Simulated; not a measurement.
A first try at a polarisability from point charges of CH6SeSiSn, SMILES [SiH3][CH]1[Se][SnH2]1, using the program through its Python package.

Script `ch6sesisn.py`:
```python
'''Response of CH6SeSiSn to a pair of distant point charges.'''

import dft as az
import numpy as np


def main() -> None:
    geometry_ang = [
        ('Si', (-0.9234, 0.2212, -1.1601)),
        ('C', (-0.3155, -0.7266, 0.2655)),
        ('Se', (1.1645, -1.7764, -0.2413)),
        ('Sn', (1.2427, 0.3385, 1.3342)),
        ('H', (-1.7026, -0.6335, -2.0995)),
        ('H', (-1.8786, 1.324, -0.6698)),
        ('H', (0.1693, 0.899, -1.8918)),
        ('H', (-1.0168, -1.2415, 0.8854)),
        ('H', (1.4374, -0.1456, 3.0394)),
        ('H', (1.9061, 1.6897, 0.5409)),
    ]
    mol = az.Crystal.molecule()
    for symbol, xyz in geometry_ang:
        mol = mol.atom(symbol, xyz)

    calculation = mol.calculation()
    calculation = calculation.basis(gaussian='def2-SVPD')
    calculation = calculation.correlation('MP2')
    calculation = calculation
    # charges +q and -q at -R and +R make a nearly even field 2 k q / R^2 at the centre
    centre = np.mean([site.position_ang for site in mol.cartesian_sites], axis=0)
    field = 2 * 14.399645 * 3.0 / 40.0 ** 2


    def dipole(axis, sign):
        arm = 40.0 * np.eye(3)[axis]
        pair = [{'charge': sign * 3.0, 'position_ang': (centre - arm).tolist()}, {'charge': -sign * 3.0, 'position_ang': (centre + arm).tolist()}]
        deck = calculation.input().set(az.key.basis.gaussian.point_charges, pair)
        return np.array(az.Session.from_dict(deck).plan().execute().report['charge_distribution']['dipole_moment_e_ang'])


    print(f'field {field:.4f} V/A')
    alpha = np.array([(dipole(axis, 1) - dipole(axis, -1)) / (2 * field) * 14.399645 for axis in range(3)])
    print('polarisability tensor (A^3)')
    print(np.array2string(alpha, precision=3, suppress_small=True))
    print(f'mean {np.trace(alpha) / 3:.3f} A^3 = {np.trace(alpha) / 3 / 0.14818471:.2f} bohr^3')


if __name__ == '__main__':
    main()
```

```console
$ python ch6sesisn.py
field 0.0540 V/A
Traceback (most recent call last):
  File "ch6sesisn.py", line 48, in <module>
    main()
    ~~~~^^
  File "ch6sesisn.py", line 41, in main
    alpha = np.array([(dipole(axis, 1) - dipole(axis, -1)) / (2 * field) * 14.399645 for axis in range(3)])
                       ~~~~~~^^^^^^^^^
  File "ch6sesisn.py", line 37, in dipole
    return np.array(az.Session.from_dict(deck).plan().execute().report['charge_distribution']['dipole_moment_e_ang'])
                    ~~~~~~~~~~~~~~~~~~~~~~~~~~~~~~~~~~~~~~~~~~~~~~~~~~^^^^^^^^^^^^^^^^^^^^^^^
KeyError: 'charge_distribution'
$ echo $?
1
```

Find the fault and give the corrected script.

The fault: the script reads a product that it never asked for. The change:

```diff
--- before
+++ after
@@ -26,3 +26,3 @@
     calculation = calculation.correlation('MP2')
-    calculation = calculation
+    calculation = calculation.forces()
     # charges +q and -q at -R and +R make a nearly even field 2 k q / R^2 at the centre
```

The mended script runs so:

```console
$ python ch6sesisn.py
field 0.0540 V/A
polarisability tensor (A^3)
[[15.248 -0.279  2.244]
 [-0.289 17.569  2.253]
 [ 2.249  2.246 17.621]]
mean 16.813 A^3 = 113.46 bohr^3
```

Caveats:
- The geometry is a force-field or estimated start, not a minimum of this method, and the basis set is short of its limit. The field of two point charges is only nearly even.
- def2 sets replace the cores of elements past krypton by effective core potentials.
- It ran for 2.2 min on 1 thread of Arm Neoverse V2 (shared host), peak memory 0.65 GiB.

(Lines on the test bed's own set-up are left out of the output.)
